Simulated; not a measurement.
# LuSeBr: the cost of one run

Method: DFT PBE+D3(BJ), scalar-relativistic, plane waves, PAW.

3 further runs of the same task are left out: 3 that didn't finish.

### 1 Starting point

It takes space group P3m1 (No. 156, trigonal). The conventional cell has a = 3.966 Å, b = 3.966 Å, c = 32.000 Å, α = 90.00°, β = 90.00°, γ = 120.00°. Around Lu (site symmetry 3m) lie 3 Se at 2.93 Å and 3 Br at 2.93 Å. Around Se (site symmetry 3m) lie 3 Lu at 2.93 Å. Br (site symmetry 3m) is surrounded by 3 Lu at 2.93 Å.

As a file:

```cif
data_structure
_symmetry_space_group_name_H-M 'P 1'
_symmetry_Int_Tables_number 1
_cell_length_a 3.9660
_cell_length_b 3.9660
_cell_length_c 32.0000
_cell_angle_alpha 90.000
_cell_angle_beta 90.000
_cell_angle_gamma 120.000
_cell_volume 435.89
loop_
_atom_site_label
_atom_site_type_symbol
_atom_site_fract_x
_atom_site_fract_y
_atom_site_fract_z
_atom_site_occupancy
Lu1 Lu 0.00000 0.00000 0.50000 1
Se1 Se 0.33333 0.66667 0.55700 1
Br1 Br 0.33333 0.66667 0.44300 1
```

### 2 A first look at the start

The sheet is isolated along c: the input cuts the Coulomb interaction between periodic copies.

input.yaml

```yaml
crystal:
  lattice:
    - [3.96595584, 0.0, 0.0]
    - [-1.98297792, 3.4346185077, 0.0]
    - [0.0, 0.0, 32.0]
  atoms:
    - { symbol: Lu, position: [0.0, 0.0, 0.5] }
    - { symbol: Se, position: [0.3333333333, 0.6666666667, 0.5570016729] }
    - { symbol: Br, position: [0.3333333333, 0.6666666667, 0.4429983271] }
  periodic: [true, true, false]
basis:
  ecutwfc: 420
kpoints:
  mp_grid: { grid: [6, 6, 1] }
hamiltonian:
  xc: pbe
  dispersion: d3bj
scf:
  occupations: { method: gaussian, width: 0.1 }
output:
  forces: true
  stress: true
  eigenvalues: true
```

Command:

```bash
$ dft run input.yaml --threads 2 --pin off --max-ram 5632MiB --backend cpu --events-out ev --progress --plain --runs-dir out
```

Q: Estimate wall time and peak memory on 2 threads of Intel Xeon Platinum 8488C (Sapphire Rapids), shared host.

About 4.5 s, with a peak of 0.64 GiB.
